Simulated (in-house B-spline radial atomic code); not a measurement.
# Re¹⁸⁺: excited configurations in jj coupling

Aim: the energies of several excited configurations of Re¹⁸⁺ above a reference configuration, each from its own self-consistent run.

Program: in-house B-spline radial atomic code version 1. Level of theory: Dirac-Hartree-Fock, average of configuration, Fermi nucleus, basis-set limit. These are calculated values, not measurements, unless marked.

## 1. The system

* element: rhenium (Z = 75)
* charge: +18
* electrons: 57
* configuration: 1s2 2s2 2p6 3s2 3p6 3d10 4s2 4p6 4d10 4f-6 4f+5
* Hamiltonian: Dirac-Coulomb
* nucleus: Fermi, rms radius 5.370 fm

In configurations, a minus sign after the shell means j = l − 1/2 and a plus sign j = l + 1/2; the count of electrons follows.

Input settings:

```ini
Z = 75
electrons = 57.0
configuration = 1s2 2s2 2p6 3s2 3p6 3d10 4s2 4p6 4d10 4f-6 4f+5
hamiltonian = dirac
method = hf
spin_polarised = False
nucleus = fermi
rms_radius = 5.3698
mass_number = 187
atomic_mass = 186.955752217
speed_of_light = 137.035999084
```

From the earlier run of the reference: total energy -16587.617725 hartree. Levels, eight at most:

```tsv
orbital	occupation	energy (eV)	<r> (bohr)
3d5/2	6	-2357.71	0.1808
4s1/2	2	-1071.18	0.4365
4p1/2	2	-965.60	0.4400
4p3/2	4	-885.51	0.4690
4d3/2	4	-712.23	0.4770
4d5/2	6	-691.72	0.4872
4f5/2	6	-471.82	0.5006
4f7/2	5	-466.94	0.5063
```

## 2. Configuration 1s2 2s2 2p6 3s2 3p6 3d10 4s2 4p6 4d-3 4d+6 4f-4 4f+7 7p+1

The settings differ from step 1 so:

```diff
@@ -2,3 +2,3 @@
 electrons = 57.0
-configuration = 1s2 2s2 2p6 3s2 3p6 3d10 4s2 4p6 4d10 4f-6 4f+5
+configuration = 1s2 2s2 2p6 3s2 3p6 3d10 4s2 4p6 4d-3 4d+6 4f-4 4f+7 7p+1
 hamiltonian = dirac
```

From the run's result record (rounded, not every field):

```text
{
  "status": "converged",
  "iterations": 10,
  "energy [hartree]": {"total": -16567.3005451, "kinetic": 18732.7778944, "nuclear": -40472.7501116, "coulomb": 5478.03052866, "exact_exchange": -305.358856585},
  "breit [hartree]": {"gaunt": 20.06147, "retardation": -2.12329, "frequency_dependence": -0.357089},
  "qed [hartree]": {"self_energy": 14.73573, "uehling": -2.808293, "wichmann_kroll": 0.1137779},
  "recoil [hartree]": 0.03004902,
  "total_with_corrections [hartree]": -16537.6481822,
  "orbitals [hartree, bohr; first row names the columns]": [
    ["name", "occ", "eps", "<r>"],
    ["1s1/2", 2.0, -2668.6043, 0.018036],
    ["2s1/2", 2.0, -482.08383, 0.075527],
    ["2p1/2", 2.0, -461.07091, 0.062528],
    ["2p3/2", 4.0, -408.07659, 0.07056],
    ["3s1/2", 2.0, -126.97051, 0.1963],
    ["3p1/2", 2.0, -117.62614, 0.1866],
    ["3p3/2", 4.0, -105.95576, 0.20132],
    ["3d3/2", 4.0, -90.458876, 0.17641],
    ["3d5/2", 6.0, -88.051365, 0.1808],
    ["4s1/2", 2.0, -40.438431, 0.43486],
    ["4p1/2", 2.0, -36.333159, 0.43817],
    ["4p3/2", 4.0, -33.654921, 0.46642],
    ["4d3/2", 3.0, -27.036241, 0.47346],
    ["4d5/2", 6.0, -26.619192, 0.48269],
    ["4f5/2", 4.0, -18.24815, 0.4925],
    ["4f7/2", 7.0, -18.270664, 0.49624],
    ["7p3/2", 1.0, -5.7704716, 2.44]
  ],
  "sum_r [bohr^k]": {"-1": 539.6687, "1": 19.76793, "2": 14.79246},
  "energy_minus_base [hartree]": 20.31718,
  "energy_minus_base_with_corrections [hartree]": 20.2894249
}
```

It took 1.3 s on 1 thread, shared host.

energy_minus_base is the energy less that of the reference run.

## 3. Run with 1s2 2s2 2p6 3s2 3p6 3d10 4s2 4p6 4d10 4f-3 4f+8

The settings differ from step 2 so:

```diff
@@ -2,3 +2,3 @@
 electrons = 57.0
-configuration = 1s2 2s2 2p6 3s2 3p6 3d10 4s2 4p6 4d-3 4d+6 4f-4 4f+7 7p+1
+configuration = 1s2 2s2 2p6 3s2 3p6 3d10 4s2 4p6 4d10 4f-3 4f+8
 hamiltonian = dirac
```

Result record:

```text
{
  "status": "converged",
  "iterations": 10,
  "energy [hartree]": {"total": -16587.3300945, "kinetic": 18753.1169084, "nuclear": -40579.1049084, "coulomb": 5548.36168075, "exact_exchange": -309.70377529},
  "breit [hartree]": {"gaunt": 20.08216, "retardation": -2.12583, "frequency_dependence": -0.3565229},
  "qed [hartree]": {"self_energy": 14.7333, "uehling": -2.807995, "wichmann_kroll": 0.1137657},
  "recoil [hartree]": 0.03003908,
  "total_with_corrections [hartree]": -16557.6611822,
  "orbitals [hartree, bohr; first row names the columns]": [
    ["name", "occ", "eps", "<r>"],
    ["1s1/2", 2.0, -2667.1691, 0.018036],
    ["2s1/2", 2.0, -480.67325, 0.075534],
    ["2p1/2", 2.0, -459.67378, 0.062536],
    ["2p3/2", 4.0, -406.65003, 0.070568],
    ["3s1/2", 2.0, -125.69203, 0.19637],
    ["3p1/2", 2.0, -116.32234, 0.18666],
    ["3p3/2", 4.0, -104.68975, 0.20144],
    ["3d3/2", 4.0, -89.155094, 0.17619],
    ["3d5/2", 6.0, -86.774712, 0.18099],
    ["4s1/2", 2.0, -39.380514, 0.43642],
    ["4p1/2", 2.0, -35.344835, 0.44001],
    ["4p3/2", 4.0, -32.62855, 0.4688],
    ["4d3/2", 4.0, -25.893278, 0.47756],
    ["4d5/2", 6.0, -25.625592, 0.4865],
    ["4f5/2", 3.0, -17.259977, 0.50124],
    ["4f7/2", 8.0, -17.238991, 0.50514]
  ],
  "sum_r [bohr^k]": {"-1": 541.0868, "1": 17.95924, "2": 8.612485},
  "energy_minus_base [hartree]": 0.287630557,
  "energy_minus_base_with_corrections [hartree]": 0.276424921
}
```

It took 0.86 s on 1 thread, shared host.

## 4. Configuration 1s2 2s2 2p6 3s2 3p6 3d10 4s2 4p6 4d10 4f-4 4f+7

The settings differ from step 3 so:

```diff
@@ -2,3 +2,3 @@
 electrons = 57.0
-configuration = 1s2 2s2 2p6 3s2 3p6 3d10 4s2 4p6 4d10 4f-3 4f+8
+configuration = 1s2 2s2 2p6 3s2 3p6 3d10 4s2 4p6 4d10 4f-4 4f+7
 hamiltonian = dirac
```

Result record:

```text
{
  "status": "converged",
  "iterations": 10,
  "energy [hartree]": {"total": -16587.3742396, "kinetic": 18753.3557548, "nuclear": -40579.8111737, "coulomb": 5548.00859302, "exact_exchange": -308.927413731},
  "breit [hartree]": {"gaunt": 20.08511, "retardation": -2.125812, "frequency_dependence": -0.3564868},
  "qed [hartree]": {"self_energy": 14.73286, "uehling": -2.807989, "wichmann_kroll": 0.1137654},
  "recoil [hartree]": 0.03003853,
  "total_with_corrections [hartree]": -16557.7027603,
  "orbitals [hartree, bohr; first row names the columns]": [
    ["name", "occ", "eps", "<r>"],
    ["1s1/2", 2.0, -2667.1594, 0.018036],
    ["2s1/2", 2.0, -480.6627, 0.075534],
    ["2p1/2", 2.0, -459.66405, 0.062536],
    ["2p3/2", 4.0, -406.639, 0.070568],
    ["3s1/2", 2.0, -125.68289, 0.19638],
    ["3p1/2", 2.0, -116.33896, 0.1867],
    ["3p3/2", 4.0, -104.66572, 0.20143],
    ["3d3/2", 4.0, -89.191454, 0.17629],
    ["3d5/2", 6.0, -86.73329, 0.18093],
    ["4s1/2", 2.0, -39.37679, 0.43645],
    ["4p1/2", 2.0, -35.392969, 0.44001],
    ["4p3/2", 4.0, -32.600875, 0.46886],
    ["4d3/2", 4.0, -25.988098, 0.47735],
    ["4d5/2", 6.0, -25.558385, 0.48673],
    ["4f5/2", 4.0, -17.287554, 0.50099],
    ["4f7/2", 7.0, -17.213819, 0.50549]
  ],
  "sum_r [bohr^k]": {"-1": 541.0962, "1": 17.95761, "2": 8.61091},
  "energy_minus_base [hartree]": 0.243485492,
  "energy_minus_base_with_corrections [hartree]": 0.234846807
}
```

Wall time 0.91 s (1 thread, shared host).

Radial density 4πr²n(r) and radial functions P(r) = rR(r):

```tsv
r (bohr)	4πr²n	4d5/2	4f7/2
0.00144	14.37	0.0000	0.0000
0.00209	24.33	0.0001	0.0000
0.00304	39.52	0.0003	0.0000
0.00442	60.14	0.0009	0.0000
0.00643	83.52	0.0026	0.0000
0.00935	102.0	0.0073	0.0001
0.0136	106.2	0.0198	0.0003
0.0198	96.99	0.0516	0.0012
0.0288	97.59	0.1257	0.0044
0.0418	123.8	0.2771	0.0156
0.0608	136.0	0.5345	0.0507
0.0885	110.2	0.8369	0.1475
0.129	118.5	0.9194	0.3692
0.187	113.9	0.3999	0.7515
0.272	65.75	-0.7130	1.2101
0.396	75.76	-1.5600	1.4516
0.575	48.38	-1.3545	1.2316
0.837	9.573	-0.5750	0.6796
1.22	0.5466	-0.1010	0.2004
1.77	0.006136	-0.0054	0.0234
```

Clear maxima of the radial density (full grid of the record): 0.011, 0.061, 0.15, 0.40 bohr.

X-ray form factor of the spherical density:

```tsv
sinθ/λ (1/Å)	f (electrons)
0	57.000
0.1	56.371
0.2	54.551
0.3	51.727
0.4	48.168
0.6	40.055
0.8	32.323
1	26.146
1.4	18.798
1.8	15.326
2.5	11.314
4	5.925
6	3.958
```

## 5. The excitation energies

| net move | configuration | energy above the reference (eV) | with Breit, QED, recoil (eV) | largest <r> (bohr) |
| --- | --- | --- | --- | --- |
| 2×4f5/2 → 2×4f7/2 | 1s2 2s2 2p6 3s2 3p6 3d10 4s2 4p6 4d10 4f-4 4f+7 | 6.626 | 6.391 | 0.505 |
| 3×4f5/2 → 3×4f7/2 | 1s2 2s2 2p6 3s2 3p6 3d10 4s2 4p6 4d10 4f-3 4f+8 | 7.827 | 7.522 | 0.505 |
| 4d3/2, 2×4f5/2 → 2×4f7/2, 7p3/2 | 1s2 2s2 2p6 3s2 3p6 3d10 4s2 4p6 4d-3 4d+6 4f-4 4f+7 7p+1 | 552.86 | 552.10 | 2.44 |

**Reading.** The energies run from 6.626 eV (2×4f5/2 → 2×4f7/2) to 552.86 eV (4d3/2, 2×4f5/2 → 2×4f7/2, 7p3/2). 1 of them lies more than 2 % above the ionisation threshold that Koopmans' theorem gives (466.94 eV), where such states can decay by emitting an electron. These are averages over configurations, without correlation, not spectroscopic levels.
